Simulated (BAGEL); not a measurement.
# One shape, several levels: doublet CH3FSSi−

Wanted: a comparison of 3 runs (UHF/STO-3G, ROHF/6-31G*, ROHF/def2-SVPD) of doublet CH3FSSi−. 

The results are computed with BAGEL 1.2.2.

30 further runs of the same task are left out: 30 set aside as unsound or not needed.

## 1. The molecule

CH3FSSi− has 7 atoms, charge -1, and is taken as a doublet. As SMILES of the parent species, `FC1[SiH2]S1`. Geometry: relaxed at PBE0-D4/def2-TZVP. That shape belongs to the parent species and isn't relaxed for this state.

Bond lengths: F1–C2 1.366 Å, C2–Si3 1.856 Å, C2–S4 1.839 Å, Si3–S4 2.095 Å, C2–H5 1.087 Å, Si3–H6 1.477 Å, Si3–H7 1.480 Å. Some angles: F1–C2–Si3 119.7°, F1–C2–S4 114.8°, Si3–C2–S4 69.1°, C2–Si3–S4 55.1°, C2–S4–Si3 55.8°, F1–C2–H5 109.9°, Si3–C2–H5 123.7°, S4–C2–H5 112.9°, C2–Si3–H6 117.5°, C2–Si3–H7 120.9°.

## 2. The energy at UHF/STO-3G (density fitting with qzvpp-jkfit) (run 1)

job.json

```json
{ "bagel" : [

{
  "title" : "molecule",
  "basis" : "sto-3g",
  "df_basis" : "qzvpp-jkfit",
  "angstrom" : "true",
  "geometry" : [
    { "atom" : "F", "xyz" : [      -1.909000,       0.103100,       0.435700 ] },
    { "atom" : "C", "xyz" : [      -0.813100,       0.144100,      -0.378100 ] },
    { "atom" : "Si", "xyz" : [       0.883100,      -0.025600,       0.355100 ] },
    { "atom" : "S", "xyz" : [      -0.085400,      -1.497300,      -0.777900 ] },
    { "atom" : "H", "xyz" : [      -1.031700,       0.735800,      -1.262900 ] },
    { "atom" : "H", "xyz" : [       0.977500,      -0.211900,       1.817300 ] },
    { "atom" : "H", "xyz" : [       2.039800,       0.683800,      -0.235000 ] }
  ]
},

{ "title" : "uhf", "charge" : -1, "nopen" : 1 },

{ "title" : "print", "file" : "orbitals.molden", "orbitals" : "true" }

]}
```

The run is started by

```sh
BAGEL_NUM_THREADS=1 BAGEL job.json > job.out
```

Log:

```text
* using 1 threads per process

  ===============================================================
  ===============================================================

  *** Geometry ***

[... 23 lines left out ...]
      * DIIS with orbital gradients will be used.

  === UHF iteration (sto-3g) ===
      0       -815.51054705          0.03086335           0.05
      1       -815.60966017          0.01065826           0.04
      2       -815.62258983          0.00427574           0.05
[... 15 lines of this table left out ...]
     18       -815.62915768          0.00000000           0.04
    * SCF iteration converged.

    * S^2 (UHF) is 0.7659

    * Permanent dipole moment:
           (    0.267145,    -0.487745,    -0.059766) a.u.

    * METHOD: UHF                                  0.96

    * METHOD: PRINT                                0.00

  ===============================================================
```

Wall time 1.2 s (1 thread of Arm Neoverse V1, shared host).

## 3. The energy at ROHF/6-31G(d) (density fitting with qzvpp-jkfit, spherical functions) (run 2)

calc.json

```json
{ "bagel" : [

{
  "title" : "molecule",
  "basis" : "6-31gs.json",
  "df_basis" : "qzvpp-jkfit",
  "angstrom" : true,
  "geometry" : [
    { "atom" : "F", "xyz" : [      -1.909000,       0.103100,       0.435700 ] },
    { "atom" : "C", "xyz" : [      -0.813100,       0.144100,      -0.378100 ] },
    { "atom" : "Si", "xyz" : [       0.883100,      -0.025600,       0.355100 ] },
    { "atom" : "S", "xyz" : [      -0.085400,      -1.497300,      -0.777900 ] },
    { "atom" : "H", "xyz" : [      -1.031700,       0.735800,      -1.262900 ] },
    { "atom" : "H", "xyz" : [       0.977500,      -0.211900,       1.817300 ] },
    { "atom" : "H", "xyz" : [       2.039800,       0.683800,      -0.235000 ] }
  ]
},

{ "title" : "rohf", "charge" : -1, "nopen" : 1 },

{ "title" : "print", "file" : "orbitals.molden", "orbitals" : true }

]}
```

The basis set 6-31G* is read from a file made from the Basis Set Exchange's data (not shown).

The run is started by

```sh
BAGEL_NUM_THREADS=1 BAGEL calc.json > calc.out
```

Log:

```text
* using 1 threads per process

  ===============================================================
  ===============================================================

  *** Geometry ***

[... 23 lines left out ...]
      * DIIS with orbital gradients will be used.

  === ROHF iteration (6-31gs.json) ===
      0       -825.16404743          0.03151159           0.11
      1       -825.27799486          0.02112811           0.11
      2       -825.31871520          0.01147342           0.11
[... 23 lines of this table left out ...]
     26       -825.36809014          0.00000001           0.11
    * SCF iteration converged.

    * S^2 (ROHF) is 0.7500

    * Permanent dipole moment:
           (    0.741857,    -0.260786,     0.485686) a.u.

    * METHOD: ROHF                                 3.06

    * METHOD: PRINT                                0.01

  ===============================================================
```

Wall time 3.6 s (1 thread of Arm Neoverse V1, shared host); peak memory 0.098 GiB.

## 4. The energy at ROHF/def2-SVPD (density fitting with qzvpp-jkfit) (run 3)

input.json

```json
{ "bagel": [

{
  "title": "molecule",
  "basis": "def2-svpd.json",
  "df_basis": "qzvpp-jkfit",
  "angstrom": "true",
  "geometry": [
    { "atom": "F", "xyz": [   -1.909000,    0.103100,    0.435700 ] },
    { "atom": "C", "xyz": [   -0.813100,    0.144100,   -0.378100 ] },
    { "atom": "Si", "xyz": [    0.883100,   -0.025600,    0.355100 ] },
    { "atom": "S", "xyz": [   -0.085400,   -1.497300,   -0.777900 ] },
    { "atom": "H", "xyz": [   -1.031700,    0.735800,   -1.262900 ] },
    { "atom": "H", "xyz": [    0.977500,   -0.211900,    1.817300 ] },
    { "atom": "H", "xyz": [    2.039800,    0.683800,   -0.235000 ] }
  ]
},
{ "title": "rohf", "charge": -1, "nopen": 1 },
{ "title": "print", "file": "orbitals.molden", "orbitals": "true" }

]}
```

The basis set def2-SVPD is read from a file made from the Basis Set Exchange's data (not shown).

The run is started by

```sh
BAGEL_NUM_THREADS=1 BAGEL input.json > input.out
```

Log:

```text
* using 1 threads per process

  ===============================================================
  ===============================================================

  *** Geometry ***

[... 23 lines left out ...]
      * DIIS with orbital gradients will be used.

  === ROHF iteration (def2-svpd.json) ===
      0       -824.71496732          0.03623288           0.21
      1       -824.86517655          0.03666572           0.21
      2       -824.98104368          0.02217106           0.21
[... 37 lines of this table left out ...]
     40       -825.11454810          0.00000001           0.21
    * SCF iteration converged.

    * S^2 (ROHF) is 0.7500

    * Permanent dipole moment:
           (    0.877443,     0.324829,     0.730964) a.u.

    * METHOD: ROHF                                 9.03

    * METHOD: PRINT                                0.03

  ===============================================================
```

Wall time 9.6 s (1 thread of Arm Neoverse V1, shared host); peak memory 0.16 GiB.

## 5. All runs side by side

| run | level | energy (Eh) | ⟨S²⟩ | wall time |
| --- | --- | --- | --- | --- |
| 1 | UHF/STO-3G (density fitting with qzvpp-jkfit) | -815.629158 | 0.766 | 1.2 s |
| 2 | ROHF/6-31G* (density fitting with qzvpp-jkfit, spherical functions) | -825.368090 | 0.750 | 3.6 s |
| 3 | ROHF/def2-SVPD (density fitting with qzvpp-jkfit) | -825.114548 | 0.750 | 9.6 s |

## 6. Results

| quantity | value |
| --- | --- |
| run 3: total energy | -825.11455 Eh |
| run 3: ⟨S²⟩ | 0.750 |

What this shows: In run 1 the basis is minimal, so the values are rough. All runs together took 14 s, the longest 9.6 s.
